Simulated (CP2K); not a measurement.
**PBE/TZV2P-MOLOPT-PBE-GTH (core potential) run of GaGeH5 (SMILES [GaH2][GeH3])**

What is the energy change on altering one bond length of GaGeH5 at PBE/TZV2P-MOLOPT-PBE-GTH (core potential)? 

Program for the calculation: CP2K 2026.2.

### Step 1. Starting point

The species is GaGeH5 (7 atoms), meant as a singlet with charge 0. SMILES: `[GaH2][GeH3]`. The coordinates come from a PBE0-D4/def2-TZVP relaxation.

Bond lengths: Ga1–Ge2 2.444 Å, Ga1–H3 1.572 Å, Ga1–H4 1.572 Å, Ge2–H5 1.540 Å, Ge2–H6 1.543 Å, Ge2–H7 1.540 Å. Angles: Ga1–Ge2–H5 113.0°, Ga1–Ge2–H6 109.4°, Ga1–Ge2–H7 112.6°, Ge2–Ga1–H3 120.3°, Ge2–Ga1–H4 120.7°, H5–Ge2–H6 106.9°, H5–Ge2–H7 107.8°, H6–Ge2–H7 106.8°, H3–Ga1–H4 119.0°.

### Step 2. A single-point energy at PBE/TZV2P-MOLOPT-PBE-GTH (core potential)

File run.inp:

```
&GLOBAL
  PROJECT_NAME run
  RUN_TYPE ENERGY
  PRINT_LEVEL MEDIUM
&END GLOBAL

&FORCE_EVAL
  METHOD Quickstep
  &DFT
    BASIS_SET_FILE_NAME BASIS_MOLOPT_UZH
    POTENTIAL_FILE_NAME POTENTIAL_UZH
    CHARGE 0
    MULTIPLICITY 1
    # Quickstep
    &QS
      METHOD GPW
      EPS_DEFAULT 1.0E-10
    &END QS
    &MGRID
      CUTOFF 400
      REL_CUTOFF 50
      NGRIDS 4
    &END MGRID
    &POISSON
      PERIODIC NONE
      POISSON_SOLVER MULTIPOLE
    &END POISSON
    # self-consistent field
    &SCF
      SCF_GUESS ATOMIC
      EPS_SCF 1.0E-06
      MAX_SCF 30
      &OT ON
        MINIMIZER DIIS
        PRECONDITIONER FULL_SINGLE_INVERSE
      &END OT
      &OUTER_SCF
        EPS_SCF 1.0E-06
        MAX_SCF 10
      &END OUTER_SCF
    &END SCF
    # functional
    &XC
      &XC_FUNCTIONAL PBE
      &END XC_FUNCTIONAL
    &END XC
    # extra output
    &PRINT
      &MOMENTS
        PERIODIC F
        REFERENCE COM
        MAX_MOMENT 1
      &END MOMENTS
      &MO_CUBES
        NLUMO 1
        NHOMO -1
        WRITE_CUBE F
      &END MO_CUBES
      &HIRSHFELD OFF
      &END HIRSHFELD
    &END PRINT
  &END DFT
  &SUBSYS
    &CELL
      ABC [angstrom] 10.5 11.1 9.5
      PERIODIC NONE
    &END CELL
    &COORD
      Ga    -0.366500    -1.359600     0.111400
      Ge     0.277800     0.987900    -0.107400
      H      0.529900    -2.354300     0.935000
      H     -1.693000    -1.891700    -0.542800
      H     -0.307500     1.657300    -1.364600
      H     -0.246100     1.779800     1.109100
      H      1.805500     1.180600    -0.140600
    &END COORD
    &TOPOLOGY
      &CENTER_COORDINATES
      &END CENTER_COORDINATES
    &END TOPOLOGY
    &KIND Ga
      BASIS_SET TZV2P-MOLOPT-PBE-GTH-q13
      POTENTIAL GTH-PBE-q13
    &END KIND
    &KIND Ge
      BASIS_SET TZV2P-MOLOPT-PBE-GTH-q4
      POTENTIAL GTH-PBE-q4
    &END KIND
    &KIND H
      BASIS_SET TZV2P-MOLOPT-PBE-GTH-q1
      POTENTIAL GTH-PBE-q1
    &END KIND
  &END SUBSYS
&END FORCE_EVAL
```

Command:

```bash
$ OMP_NUM_THREADS=1 cp2k.psmp -i run.inp -o run.out
```

What it wrote:

```text
CP2K| version string:                                       CP2K version 2026.2
[...]
 GLOBAL| Method name                                                        CP2K
[...]
 GLOBAL| Run type                                                         ENERGY
[...]
 DFT| Spin restricted Kohn-Sham (RKS) calculation                            RKS
 DFT| Multiplicity                                                             1
[...]
 DFT| Charge                                                                   0
[...]
 FUNCTIONAL| PBE:
 QS| Method:                                                                 GPW
[...]
 QS| Density cutoff [a.u.]:                                                200.0
[...]
 QS| Relative density cutoff [a.u.]:                                        25.0
[...]
                             - Atoms:                                          7
[...]
                             - Spherical basis functions:                    140
[...]
 Number of electrons:                                                         22
[...]
     1 OT DIIS     0.80E-01    2.8     0.18889206       -78.2298121796 -7.82E+01
[...]
     7 OT DIIS     0.80E-01    3.5     0.00000058       -81.3820649822 -6.33E-10
  *** SCF run converged in     7 steps ***
[...]
  Overlap energy of the core charge distribution:               0.00000198330104
  Self energy of the core charge distribution:               -112.67690593886059
  Core Hamiltonian energy:                                     33.49072474346259
  Hartree energy:                                              10.81493583866390
  Exchange-correlation energy:                                -13.01082160875599
  Total energy:                                               -81.38206498218905
[...]
                     Mulliken Population Analysis
 #  Atom  Element  Kind  Atomic population                           Net charge
       1     Ga       1         12.720882                              0.279118
       2     Ge       2          3.821374                              0.178626
       3     H        3          1.057878                             -0.057878
       4     H        3          1.058046                             -0.058046
       5     H        3          1.113665                             -0.113665
       6     H        3          1.114379                             -0.114379
       7     H        3          1.113775                             -0.113775
 # Total charge                             22.000000                 -0.000000
[...]
  Dipole moment [Debye]
    X= -0.5362135E-01 Y= -0.2588883E+00 Z= -0.1828152E-01  Total=      0.2650144
[...]
 HOMO - LUMO gap [eV] :    3.633873
 ENERGY| Total FORCE_EVAL ( QS ) energy [hartree]            -81.382064982189050
[...]
```

It took 2.2 min on 1 thread of Intel Xeon Platinum 8175M at 2.50GHz (Skylake/Cascade Lake), shared host; peak memory 0.89 GiB.

### Step 3. The distorted shape at the same level

File molecule.xyz:

```xyz
7

Ga    -0.500940    -1.210417    -0.012122
Ge     0.143360     1.137083    -0.230922
H      0.529900    -2.354300     0.935000
H     -1.827440    -1.742517    -0.666322
H     -0.441940     1.806483    -1.488122
H     -0.380540     1.928983     0.985578
H      1.671060     1.329783    -0.264122
```

File gas.inp:

```
&GLOBAL
 PROJECT gas
 RUN_TYPE ENERGY
 PRINT_LEVEL MEDIUM
&END GLOBAL

&FORCE_EVAL
 METHOD QUICKSTEP
 &DFT
  BASIS_SET_FILE_NAME BASIS_MOLOPT_UZH
  POTENTIAL_FILE_NAME POTENTIAL_UZH
  CHARGE 0
  MULTIPLICITY 1
  &QS
   METHOD GPW
   EPS_DEFAULT 1.0E-10
  &END QS
  &MGRID
   CUTOFF 400
   REL_CUTOFF 50
   NGRIDS 4
  &END MGRID
  &POISSON
   PERIODIC NONE
   POISSON_SOLVER MULTIPOLE
  &END POISSON
  &SCF
   SCF_GUESS ATOMIC
   EPS_SCF 1.0E-06
   MAX_SCF 150
   ADDED_MOS 3
   &DIAGONALIZATION
    ALGORITHM STANDARD
   &END DIAGONALIZATION
   &MIXING
    METHOD BROYDEN_MIXING
    ALPHA 0.3
    NBUFFER 8
   &END MIXING
  &END SCF
  &XC
   &XC_FUNCTIONAL PBE
   &END XC_FUNCTIONAL
  &END XC
  &PRINT
   &MOMENTS
    PERIODIC F
    REFERENCE COM
    MAX_MOMENT 1
   &END MOMENTS
   &MO ON
    ENERGIES T
    OCCUPATION_NUMBERS T
    NDIGITS 6
    &EACH
     QS_SCF 0
    &END EACH
    ADD_LAST NUMERIC
   &END MO
   &HIRSHFELD OFF
   &END HIRSHFELD
  &END PRINT
 &END DFT
 &SUBSYS
  &CELL
   ABC [angstrom] 10.5 11.3 9.5
   PERIODIC NONE
  &END CELL
  &TOPOLOGY
   COORD_FILE_NAME molecule.xyz
   COORD_FILE_FORMAT XYZ
   &CENTER_COORDINATES
   &END CENTER_COORDINATES
  &END TOPOLOGY
  &KIND Ga
   BASIS_SET TZV2P-MOLOPT-PBE-GTH-q13
   POTENTIAL GTH-PBE-q13
  &END KIND
  &KIND Ge
   BASIS_SET TZV2P-MOLOPT-PBE-GTH-q4
   POTENTIAL GTH-PBE-q4
  &END KIND
  &KIND H
   BASIS_SET TZV2P-MOLOPT-PBE-GTH-q1
   POTENTIAL GTH-PBE-q1
  &END KIND
 &END SUBSYS
&END FORCE_EVAL
```

Command:

```bash
$ OMP_NUM_THREADS=1 cp2k.psmp gas.inp > gas.out
```

What it wrote:

```text
CP2K| version string:                                       CP2K version 2026.2
[...]
 GLOBAL| Method name                                                        CP2K
[...]
 GLOBAL| Run type                                                         ENERGY
[...]
 DFT| Spin restricted Kohn-Sham (RKS) calculation                            RKS
 DFT| Multiplicity                                                             1
[...]
 DFT| Charge                                                                   0
[...]
 FUNCTIONAL| PBE:
 QS| Method:                                                                 GPW
[...]
 QS| Density cutoff [a.u.]:                                                200.0
[...]
 QS| Relative density cutoff [a.u.]:                                        25.0
[...]
                             - Atoms:                                          7
[...]
                             - Spherical basis functions:                    140
[...]
 Number of electrons:                                                         22
[...]
     1 NoMix/Diag. 0.30E+00    2.9     1.09763195       -80.9708484198 -8.10E+01
[...]
    22 Broy./Diag. 0.30E+00    4.2     0.00000038       -81.3720484245 -1.86E-07
  *** SCF run converged in    22 steps ***
[...]
  Overlap energy of the core charge distribution:               0.00000189555031
  Self energy of the core charge distribution:               -112.67690593886059
  Core Hamiltonian energy:                                     33.42209816011479
  Hartree energy:                                              10.85962937727638
  Exchange-correlation energy:                                -12.97687191861201
  Total energy:                                               -81.37204842453110
[...]
                     Mulliken Population Analysis
 #  Atom  Element  Kind  Atomic population                           Net charge
       1     Ga       1         12.725777                              0.274223
       2     Ge       2          3.795166                              0.204834
       3     H        3          1.081827                             -0.081827
       4     H        3          1.055031                             -0.055031
       5     H        3          1.114062                             -0.114062
       6     H        3          1.114329                             -0.114329
       7     H        3          1.113809                             -0.113809
 # Total charge                             22.000000                  0.000000
[...]
  Dipole moment [Debye]
    X= -0.2935699E+00 Y=  0.1764836E+00 Z= -0.2888471E+00  Total=      0.4480652
 ENERGY| Total FORCE_EVAL ( QS ) energy [hartree]            -81.372048424531101
[...]
```

Wall time 86 s (1 thread of Intel Xeon Platinum 8175M at 2.50GHz (Skylake/Cascade Lake), shared host); peak memory 1.5 GiB.

### Step 4. Outcome

At PBE/TZV2P-MOLOPT-PBE-GTH (core potential):

```
                                                          quantity         value
                                         first shape: total energy  -81.38206 Eh
                                        first shape: dipole moment        0.27 D
                                          first shape: HOMO energy      -6.50 eV
                                          first shape: LUMO energy      -2.87 eV
                                        first shape: HOMO–LUMO gap       3.63 eV
                                     distorted shape: total energy  -81.37205 Eh
                                    distorted shape: dipole moment        0.45 D
                                      distorted shape: HOMO energy      -6.52 eV
                                      distorted shape: LUMO energy      -2.90 eV
                                    distorted shape: HOMO–LUMO gap       3.62 eV
energy change with the Ga1–H3 bond stretched from 1.572 to 1.808 Å      0.273 eV
```

**Reading.** With the Ga1–H3 bond stretched from 1.572 to 1.808 Å the energy rises by 0.27 eV (6.3 kcal/mol). The first shape isn't relaxed at this level, so the change isn't measured from a minimum.
